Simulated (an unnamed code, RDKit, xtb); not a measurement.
# Si2HClO2F: from the formula to a structure

Only the formula Si2HClO2F is given (odd number of electrons). Aim: find the structure of lowest free energy at 298.15 K, then its properties.

The funnel: GFN2-xTB relaxations, single points with a density functional, relaxations at B3LYP-D3(BJ)/def2-SVP, harmonic vibrations, and a last energy at a higher level. All values are calculated.

10 further runs of the same task are left out: 1 that didn't finish, 9 set aside as unsound or not needed.

## 1. Possible bonding patterns

All bonding patterns within simple valence rules are listed by program: one Lewis structure each, at most two rings and one unusual centre or charged pair. O–O, O–halogen and N–halogen bonds and N–N–N chains are not drawn. That gives 39 candidates.

c003 O=[Si](F)[Si](O)Cl; c046 [O][Si@-](=O)(F)[SiH+]Cl; c052 F[Si-]1O[Si](Cl)[OH+]1; c054 O=[Si](Cl)[Si](O)F; c081 [O][Si@]1(F)O[Si@@H]1Cl; c083 O=[Si-][OH+][Si](F)Cl; c089 F[Si]1(Cl)O[SiH]O1; c116 O=[Si](O)[Si](F)Cl; c123 [O][Si@@H]1O[Si@]1(F)Cl; c162 [O][Si@H-](=O)[Si+](F)Cl; c166 F[SiH]1O[Si](Cl)O1; c169 [O][Si@-](=O)(Cl)[SiH+]F; c187 [O][Si@H]1O[Si@]1(F)Cl; c223 [O][Si@H](F)O[Si]Cl; c241 O=[Si][Si@](O)(F)Cl; c275 O[Si](Cl)O[Si]F; c289 [O][Si-]1(F)(Cl)O[SiH+]1; c378 O=[Si](F)O[SiH]Cl; c390 [O][Si](O)(F)[Si]Cl; c391 [O][Si@](F)(Cl)[SiH]=O; c467 [O][Si](=O)[Si@H](F)Cl; c473 O=[Si]O[Si@H](F)Cl; c474 [O][Si@@]1(Cl)O[Si@@H]1F; c480 [O][Si](O)(Cl)[Si]F; c508 O=[Si](Cl)O[SiH]F; c519 [O][Si@](F)(Cl)O[SiH]; c560 [O][Si@@]1(F)O[Si@@H]1Cl; c602 [O][Si@H](Cl)O[Si]F; c692 [O][Si@H](F)[Si](=O)Cl; c720 [O][Si@](F)(Cl)[Si]O; c730 O[Si@]1(F)O[Si]1Cl; c735 O[Si]1O[Si@]1(F)Cl; c760 O=[SiH]O[Si](F)Cl; c803 O[Si@]1(Cl)O[Si]1F; c832 [O][Si@H](Cl)[Si](=O)F; c846 O[Si](F)O[Si]Cl; c935 [O][Si@]1(Cl)O[Si@@H]1F; c962 O[Si]O[Si](F)Cl; c995 F[Si]1O[SiH](Cl)O1.

Candidates are built by distance geometry, with a force field where one applies, in up to four conformers (letters a to d). 12 starts with atoms placed at random are added, to find patterns that the rules miss.

## 2. Search with GFN2-xTB

All 123 starts are relaxed the same way. One of them, c241a (enumerated, embedded by distance geometry and UFF), in full:

Contents of start.xyz:

```xyz
7
c241a
Cl     0.688571    -1.559739    -1.623271
F     -1.099822     0.572387    -2.910032
O     -2.919692    -0.834658     0.153707
O      0.824522     1.512786    -1.158976
Si    -1.808102     0.175853     0.215493
Si    -0.307161     0.286493    -1.457076
H      1.278214     1.251626    -0.321445
```

The run is started by

```console
$ xtb start.xyz --gfn 2 --opt --uhf 1
```

The log of the run, shortened:

```text
* xtb version 6.7.1
[...]
          :  # basis functions                  43          :
[...]
          :  # electrons                        35          :
[...]
          :  Hamiltonian                  GFN2-xTB          :
[...]
          :  net charge                          0          :
          :  unpaired electrons                  1          :
[...]
   *** convergence criteria satisfied after 16 iterations ***
[...]
   *** GEOMETRY OPTIMIZATION CONVERGED AFTER 32 ITERATIONS ***
[...]
   *** convergence criteria satisfied after 3 iterations ***
[...]
         ::                     SUMMARY                     ::
         :::::::::::::::::::::::::::::::::::::::::::::::::::::
         :: total energy             -21.545027708666 Eh    ::
         :: gradient norm              0.000329487337 Eh/a0 ::
         :: HOMO-LUMO gap              1.860958179962 eV    ::
         ::.................................................::
         :: SCC energy               -21.637770538628 Eh    ::
         :: -> isotropic ES            0.077474327128 Eh    ::
         :: -> anisotropic ES          0.004321090548 Eh    ::
         :: -> anisotropic XC         -0.014228954504 Eh    ::
         :: -> dispersion             -0.005928908975 Eh    ::
         :: repulsion energy           0.092742829962 Eh    ::
         :: add. restraining           0.000000000000 Eh    ::
         :: total charge              -0.000000000000 e     ::
         :::::::::::::::::::::::::::::::::::::::::::::::::::::
[...]
        18        1.0000           -0.3311823              -9.0119 (HOMO)
        19                         -0.2627934              -7.1510 (LUMO)
[...]
     #   Z          covCN         q      C6AA      α(0)
     1  17 Cl       0.804    -0.206   105.517    15.714
     2   9 F        0.705    -0.291    12.227     4.129
     3   8 O        0.771    -0.358    20.903     6.128
     4   8 O        1.576    -0.482    22.566     6.410
     5  14 Si       1.723     0.458   181.922    28.669
     6  14 Si       3.232     0.566   130.782    23.783
     7   1 H        0.808     0.313     0.683     1.298
[...]
     #   Z sym  total        # sym  WBO       # sym  WBO       # sym  WBO
 ---------------------------------------------------------------------------
     1  17 Cl   1.249 --     6 Si   1.068
     2   9 F    1.157 --     6 Si   1.048
     3   8 O    2.357 --     5 Si   2.275
     4   8 O    2.172 --     6 Si   1.178     7 H    0.876
     5  14 Si   3.280 --     3 O    2.275     6 Si   0.890
     6  14 Si   4.264 --     4 O    1.178     1 Cl   1.068     2 F    1.048
                             5 Si   0.890
     7   1 H    0.902 --     4 O    0.876
 ---------------------------------------------------------------------------
[...]
molecular dipole:
                 x           y           z       tot (Debye)
 q only:        0.030       0.781       0.178
   full:        1.105       0.829      -0.501       3.735
molecular quadrupole (traceless):
[...]
          | TOTAL ENERGY              -21.545027708666 Eh   |
          | GRADIENT NORM               0.000329487337 Eh/α |
          | HOMO-LUMO GAP               1.860958179962 eV   |
           -------------------------------------------------
[...]
```

## 3. Distinct minima at GFN2-xTB

123 of the 123 relaxations converged; 47 ended on a minimum already found. 76 distinct structures remain, the lowest 22 here:

```
label             start                  SMILES after     spin  energy (kcal/mol)           note
c760b             drawn             O=[SiH]O[Si](F)Cl  doublet                0.0               
c123a             drawn             O=[SiH]O[Si](F)Cl  doublet                0.5  bonds changed
c473b             drawn            O=[Si]O[Si@H](F)Cl  doublet                0.5               
c760c             drawn             O=[SiH]O[Si](F)Cl  doublet                0.9               
c187a             drawn             O=[SiH]O[Si](F)Cl  doublet                0.9  bonds changed
c760d             drawn             O=[SiH]O[Si](F)Cl  doublet                1.1               
c760a             drawn             O=[SiH]O[Si](F)Cl  doublet                1.1               
c166a             drawn  [F][SiH]1[O][Si]([Cl])[O]1 ‡  doublet                2.2               
c046b             drawn             O=[Si](F)O[SiH]Cl  doublet                2.3  bonds changed
c560b             drawn             O=[Si](F)O[SiH]Cl  doublet                2.3  bonds changed
c046a             drawn             O=[Si](F)O[SiH]Cl  doublet                2.3  bonds changed
c081a             drawn             O=[Si](F)O[SiH]Cl  doublet                2.3  bonds changed
c081b             drawn             O=[Si](F)O[SiH]Cl  doublet                2.4  bonds changed
c474a             drawn             O=[Si](Cl)O[SiH]F  doublet                2.5  bonds changed
c508c             drawn             O=[Si](Cl)O[SiH]F  doublet                2.5               
c474b             drawn             O=[Si](Cl)O[SiH]F  doublet                2.5  bonds changed
c378b             drawn             O=[Si](F)O[SiH]Cl  doublet                2.5               
c508a             drawn             O=[Si](Cl)O[SiH]F  doublet                3.1               
 c655  random and drawn             O=[Si](Cl)O[SiH]F  doublet                3.1               
 c913            random             O=[Si](Cl)O[SiH]F  doublet                3.1               
c935a             drawn             O=[Si](Cl)O[SiH]F  doublet                3.1  bonds changed
c508d             drawn             O=[Si](Cl)O[SiH]F  doublet                3.4
```

‡ marks the bonded skeleton alone, with all bonds drawn single: no Lewis structure was assigned that passes a check against the bond lengths.

GFN2-xTB has no spin polarisation, so it can't rank spin states and is rough for open shells.

## 4. Second filter: single points

A choice of the minima (the low ones first, few conformers of a pattern, up to a cap) and the lowest that fell apart get a single point at r2SCAN-D4/def2-SVP on the tight-binding geometry, and one at HF/STO-3G for comparison. Within 30 kcal/mol but not screened, among others: c760c, c187a, c760d, c760a, c046a, c081a, c081b, c474b, c378b, c508a and 21 more. The first, c760b:

Contents of input.yaml:

```yaml
crystal:
  periodic: [false, false, false]
  atoms:
    - {symbol: Cl, position_ang: [-1.902987, 2.692580, -1.909592]}
    - {symbol: F, position_ang: [-1.572745, -0.169779, -1.365983]}
    - {symbol: O, position_ang: [-0.732816, 2.586436, 2.149125]}
    - {symbol: O, position_ang: [0.094742, 1.250780, -0.118224]}
    - {symbol: Si, position_ang: [0.210762, 1.649385, 1.449896]}
    - {symbol: Si, position_ang: [-0.674366, 1.163906, -1.532728]}
    - {symbol: H, position_ang: [1.393101, 0.918764, 1.820211]}
basis:
  gaussian:
    orbitals: def2-SVP
magnetization:
  spin_polarized: true
  initial_magnetization: 1
hamiltonian:
  xc: {name: r2SCAN}
  dispersion: d4
scf:
  lower_state_search: off
output: {orbitals: {seedname: orbitals}}
```

The run is started by

```console
$ dft run input.yaml --threads 2 --pin off --max-ram 4350MiB --events-out events.jsonl --progress --plain --runs-dir runs
```

The log of the run, shortened:

```text
Warning: RAYON_NUM_THREADS=2 ignored (pool sized by the plan → 2); use --threads N
Functional definition: r2SCAN
  name "r2SCAN"
[...]
1079 factors; their error is unknown
[...]
mean field -35089.19426908 eV, -1289.5041050784 hartree, gradient 7.5e-6 eV, S^2 0.752034; 0 other end points of the search recorded, 0 dependent functions left out
reference -35089.19427957 eV, -1289.5041054641 hartree; 36, 35 occupied and 65, 66 virtual orbitals, 1079 factors
Total energy: -35089.25153440 eV, -1289.5062095403 hartree
Checks for a lower state left out: stability, starts, cluster_reference, orbital_swaps, neighbouring_geometries, increment
```

Wall time 2.5 s (2 threads of Intel Xeon Platinum 8488C (Sapphire Rapids), shared host).

Relative energies in kcal/mol, each column from its lowest structure that stays in one piece:

```
label                        SMILES     spin  GFN2-xTB  HF/STO-3G  r2SCAN-D4/def2-SVP
c166a  [F][SiH]1[O][Si]([Cl])[O]1 ‡  doublet       2.2        0.0                 0.0
c089a  [F][Si]1([Cl])[O][SiH][O]1 ‡  doublet       7.2        5.5                 2.8
c995c  [F][Si]1[O][SiH]([Cl])[O]1 ‡  doublet       7.8        5.3                 4.2
c995b  [F][Si]1[O][SiH]([Cl])[O]1 ‡  doublet       8.3        6.9                 4.6
c083c            O[Si@](F)(Cl)O[Si]  doublet      19.1       24.4                21.1
c473b            O=[Si]O[Si@H](F)Cl  doublet       0.5       43.4                31.6
c760b             O=[SiH]O[Si](F)Cl  doublet       0.0       66.8                41.5
c123a             O=[SiH]O[Si](F)Cl  doublet       0.5       66.1                41.6
c046b             O=[Si](F)O[SiH]Cl  doublet       2.3       71.9                43.6
c560b             O=[Si](F)O[SiH]Cl  doublet       2.3       71.7                43.7
c474a             O=[Si](Cl)O[SiH]F  doublet       2.5       72.6                44.7
c508c             O=[Si](Cl)O[SiH]F  doublet       2.5       72.3                44.8
c223a    [O][SiH]([F])[O][Si][Cl] ‡  doublet      18.9       80.9                71.0
 c510  [O][Si]([O])[SiH]([F])[Cl] ‡  doublet      24.4       99.2                86.8
c692b  [O][Si]([Cl])[SiH]([O])[F] ‡  doublet      23.5      100.7                91.0
 c079  [O][Si]([Cl])[SiH]([O])[F] ‡  doublet      23.1      101.3                91.2
c162b     [F][SiH][Cl].[O][Si][O] ‡  doublet      28.9      159.1               104.7
```

‡ marks the bonded skeleton alone, with all bonds drawn single: no Lewis structure was assigned that passes a check against the bond lengths.

Measured from c166a, GFN2-xTB misplaces c079 by 70 kcal/mol against r2SCAN-D4/def2-SVP, so minima dropped on its energies alone could hide the lowest isomer.

## 5. Third filter: density-functional geometries

4 candidates are relaxed at B3LYP-D3(BJ)/def2-SVP (chosen among the lowest in one piece). The first, c166a:

Contents of input.yaml:

```yaml
crystal:
  periodic: [false, false, false]
  atoms:
    - {symbol: Cl, position_ang: [0.539432, 2.885951, -1.271932]}
    - {symbol: F, position_ang: [-0.929937, -2.049743, -0.490445]}
    - {symbol: O, position_ang: [0.409712, -0.113034, -1.741784]}
    - {symbol: O, position_ang: [-0.826590, 0.547210, 0.103924]}
    - {symbol: Si, position_ang: [-1.036214, -0.583899, -1.087606]}
    - {symbol: Si, position_ang: [0.650117, 1.048691, -0.540915]}
    - {symbol: H, position_ang: [-2.175843, -0.379958, -1.924181]}
basis:
  gaussian:
    orbitals: def2-SVP
magnetization:
  spin_polarized: true
  initial_magnetization: 1
relax:
  f_tol: 0.003
hamiltonian:
  xc: {name: B3LYP}
  dispersion: d3bj
```

The run is started by

```console
$ dft run input.yaml --threads 2 --pin off --max-ram 4350MiB --events-out events.jsonl --progress --plain --runs-dir runs
```

The log of the run, shortened:

```text
Warning: RAYON_NUM_THREADS=2 ignored (pool sized by the plan → 2); use --threads N
[...]
Functional definition: B3LYP
  name "B3LYP"
[...]
979 factors; integrals over basis functions are off by at most 4.1e-4 eV
[...]
mean field -35097.15621395 eV, -1289.7967011558 hartree, gradient 8.1e-5 eV, S^2 0.751361; 0 other end points of the search recorded, 0 dependent functions left out
[...]
reference -35097.15644284 eV, -1289.7967095672 hartree; 36, 35 occupied and 65, 66 virtual orbitals, 979 factors
relax step   1: F+E_penalty+E_count = -35097.53205341 eV  Δ(F+E_penalty+E_count) = +0.000e0 eV  max|allowed force component| = 1.878e0 eV/Å  Δτ_max = 0.0000 Å  (29 SCF iters, accepted)
[...]
relax step   7: F+E_penalty+E_count = -35097.73932066 eV  Δ(F+E_penalty+E_count) = -1.414e-6 eV  max|allowed force component| = 6.179e-3 eV/Å  Δτ_max = 0.0015 Å  (23 SCF iters, accepted)
[...]
mean field -35097.37368071 eV, -1289.8046929116 hartree, gradient 2.3e-5 eV, S^2 0.751646; 1 other end points of the search recorded, 0 dependent functions left out
[...]
reference -35097.37391294 eV, -1289.8047014459 hartree; 36, 35 occupied and 65, 66 virtual orbitals, 979 factors
Total energy: -35097.73955624 eV, -1289.8181385896 hartree
Atom 0 at     0.606857     3.002906    -1.269050 Å, force     0.000064     0.000312    -0.000059 eV/Å
Atom 1 at    -0.981383    -2.099126    -0.508125 Å, force     0.000192    -0.001546     0.000656 eV/Å
Atom 2 at     0.436473    -0.113108    -1.767361 Å, force    -0.000028     0.000079     0.000241 eV/Å
Atom 3 at    -0.837525     0.566962     0.133383 Å, force     0.000100    -0.000172    -0.000178 eV/Å
Atom 4 at    -1.026270    -0.595400    -1.076242 Å, force    -0.001205     0.001186    -0.001025 eV/Å
Atom 5 at     0.652532     1.061468    -0.543797 Å, force     0.000060    -0.000037    -0.000083 eV/Å
Atom 6 at    -2.220006    -0.468484    -1.921747 Å, force     0.000816     0.000177     0.000448 eV/Å
Dipole moment:    -0.034411     0.060758    -0.044808 e Å
```

Run time: 30 s. Hardware: 2 threads of Intel Xeon Platinum 8488C (Sapphire Rapids), shared host.

Energy change by step (eV): 0.0000, -0.1797, -0.2048, -0.2069, -0.2072, -0.2073, -0.2073, -0.2073.

After the run. Bond lengths: F2–Si5 1.608 Å, O3–Si5 1.688 Å, O4–Si5 1.688 Å, Cl1–Si6 2.073 Å, O3–Si6 1.710 Å, O4–Si6 1.710 Å, Si5–H7 1.468 Å. Some angles: F2–Si5–O3 112.8°, F2–Si5–O4 112.8°, O3–Si5–O4 90.0°, Si5–O3–Si6 90.7°, Si5–O4–Si6 90.7°, Cl1–Si6–O3 113.0°, Cl1–Si6–O4 113.0°, O3–Si6–O4 88.5°, F2–Si5–H7 107.9°, O3–Si5–H7 116.4°.

## 6. After refinement

```csv
label,spin,r2SCAN-D4/def2-SVP (kcal/mol),"B3LYP-D3(BJ)/def2-SVP, relaxed (kcal/mol)",time
c166a,doublet,0.0,0.0,30 s
c089a,doublet,2.8,2.9,31 s
c995c,doublet,4.2,3.6,24 s
c995b,doublet,4.6,3.7,27 s
```

c166a: Bond lengths: F2–Si5 1.608 Å, O3–Si5 1.688 Å, O4–Si5 1.688 Å, Cl1–Si6 2.073 Å, O3–Si6 1.710 Å, O4–Si6 1.710 Å, Si5–H7 1.468 Å. Some angles: F2–Si5–O3 112.8°, F2–Si5–O4 112.8°, O3–Si5–O4 90.0°, Si5–O3–Si6 90.7°, Si5–O4–Si6 90.7°, Cl1–Si6–O3 113.0°, Cl1–Si6–O4 113.0°, O3–Si6–O4 88.5°, F2–Si5–H7 107.9°, O3–Si5–H7 116.4°.

c089a: Bond lengths: Cl1–Si5 2.030 Å, F2–Si5 1.603 Å, O3–Si5 1.676 Å, O4–Si5 1.676 Å, O3–Si6 1.721 Å, O4–Si6 1.721 Å, Si6–H7 1.506 Å. Some angles: Cl1–Si5–F2 107.7°, Cl1–Si5–O3 115.6°, Cl1–Si5–O4 115.6°, F2–Si5–O3 113.3°, F2–Si5–O4 113.3°, O3–Si5–O4 90.9°, Si5–O3–Si6 90.6°, Si5–O4–Si6 90.6°, O3–Si6–O4 87.9°, O3–Si6–H7 112.3°.

c995c: Bond lengths: F2–Si5 1.619 Å, O3–Si5 1.704 Å, O4–Si5 1.704 Å, Cl1–Si6 2.046 Å, O3–Si6 1.695 Å, O4–Si6 1.695 Å, Si6–H7 1.472 Å. Some angles: F2–Si5–O3 112.5°, F2–Si5–O4 112.5°, O3–Si5–O4 89.0°, Si5–O3–Si6 90.7°, Si5–O4–Si6 90.7°, Cl1–Si6–O3 113.4°, Cl1–Si6–O4 113.4°, O3–Si6–O4 89.6°, Cl1–Si6–H7 109.4°, O3–Si6–H7 115.0°.

c995b: Bond lengths: F2–Si5 1.618 Å, O3–Si5 1.703 Å, O4–Si5 1.703 Å, Cl1–Si6 2.046 Å, O3–Si6 1.696 Å, O4–Si6 1.696 Å, Si6–H7 1.471 Å. Some angles: F2–Si5–O3 113.0°, F2–Si5–O4 113.0°, O3–Si5–O4 89.1°, Si5–O3–Si6 90.7°, Si5–O4–Si6 90.7°, Cl1–Si6–O3 113.2°, Cl1–Si6–O4 113.2°, O3–Si6–O4 89.5°, Cl1–Si6–H7 109.4°, O3–Si6–H7 115.2°.

## 7. Vibrations and thermal terms

The lowest few in one piece go on as finalists. Harmonic vibrations at B3LYP-D3(BJ)/def2-SVP test each finalist and give the zero-point energy and the thermal terms. The first, c166a:

Contents of input.yaml:

```yaml
crystal:
  periodic: [false, false, false]
  atoms:
    - symbol: Cl
      position_ang: [0.606857, 3.002906, -1.269050]
    - symbol: F
      position_ang: [-0.981383, -2.099126, -0.508125]
    - symbol: O
      position_ang: [0.436473, -0.113108, -1.767361]
    - symbol: O
      position_ang: [-0.837525, 0.566962, 0.133383]
    - symbol: Si
      position_ang: [-1.026270, -0.595400, -1.076242]
    - symbol: Si
      position_ang: [0.652532, 1.061468, -0.543797]
    - symbol: H
      position_ang: [-2.220006, -0.468484, -1.921747]
basis:
  gaussian:
    orbitals: def2-SVP
magnetization:
  spin_polarized: true
  initial_magnetization: 1
hamiltonian:
  xc: {name: B3LYP}
  dispersion: d3bj
scf:
  lower_state_search: "off"
phonons: {}
```

The run is started by

```console
$ dft run input.yaml --threads 2 --pin off --max-ram 4350MiB --events-out events.jsonl --progress --plain --runs-dir runs
```

The log of the run, shortened:

```text
Warning: RAYON_NUM_THREADS=2 ignored (pool sized by the plan → 2); use --threads N
[... 2 set-up lines as earlier in the session ...]
[...]
982 factors; integrals over basis functions are off by at most 4.1e-4 eV
[...]
mean field -35097.37367926 eV, -1289.8046928585 hartree, gradient 3.8e-6 eV, S^2 0.751646; 0 other end points of the search recorded, 0 dependent functions left out
[...]
reference -35097.37391143 eV, -1289.8047013906 hartree; 36, 35 occupied and 65, 66 virtual orbitals, 982 factors
[...]
982 factors; integrals over basis functions are off by at most 4.1e-4 eV
mean field -35097.37372346 eV, -1289.8046944829 hartree, gradient 2.6e-6 eV, S^2 0.751646; 0 other end points of the search recorded, 0 dependent functions left out
[...]
reference -35097.37395565 eV, -1289.8047030155 hartree; 36, 35 occupied and 65, 66 virtual orbitals, 982 factors
[...]
Total energy: -35097.73955476 eV, -1289.8181385349 hartree
Atom 0 at     0.606857     3.002906    -1.269050 Å, force     0.000068     0.000317    -0.000064 eV/Å
Atom 1 at    -0.981383    -2.099126    -0.508125 Å, force     0.000190    -0.001537     0.000651 eV/Å
Atom 2 at     0.436473    -0.113108    -1.767361 Å, force    -0.000021     0.000083     0.000232 eV/Å
Atom 3 at    -0.837525     0.566962     0.133383 Å, force     0.000087    -0.000174    -0.000165 eV/Å
Atom 4 at    -1.026270    -0.595400    -1.076242 Å, force    -0.001206     0.001161    -0.001012 eV/Å
Atom 5 at     0.652532     1.061468    -0.543797 Å, force     0.000066    -0.000033    -0.000085 eV/Å
Atom 6 at    -2.220006    -0.468484    -1.921747 Å, force     0.000815     0.000183     0.000444 eV/Å
Dipole moment:    -0.034412     0.060760    -0.044809 e Å
Vibrations: 92.11 142.06 216.93 276.12 414.63 495.31 611.49 623.03 742.97 814.04 844.88 862.79 881.13 988.71 2348.85 cm⁻¹, zero-point energy 0.641931 eV
Checks for a lower state left out: stability, starts, cluster_reference, orbital_swaps, neighbouring_geometries, increment
```

Wall time 78 s (2 threads of Intel Xeon Platinum 8488C (Sapphire Rapids), shared host).

## 8. Thermal terms of the finalists

At 298.15 K and 1 atm, ideal gas, rigid rotor and harmonic oscillator:

| label | SMILES | spin | point group | lowest mode (cm⁻¹) | zero-point (kcal/mol) | G − E (kcal/mol) |
| --- | --- | --- | --- | --- | --- | --- |
| c166a | [F][SiH]1[O][Si]([Cl])[O]1 ‡ | doublet | Cs | 92 | 14.8 | -5.5 |
| c089a | [F][Si]1([Cl])[O][SiH][O]1 ‡ | doublet | Cs | 123 | 14.2 | -5.9 |
| c995c | [F][Si]1[O][SiH]([Cl])[O]1 ‡ | doublet | Cs | 94 | 14.7 | -5.6 |
| c995b | [F][Si]1[O][SiH]([Cl])[O]1 ‡ | doublet | Cs | 83 | 14.8 | -5.6 |

‡ marks the bonded skeleton alone, with all bonds drawn single: no Lewis structure was assigned that passes a check against the bond lengths.

(Part 1 of 2 ends here.)
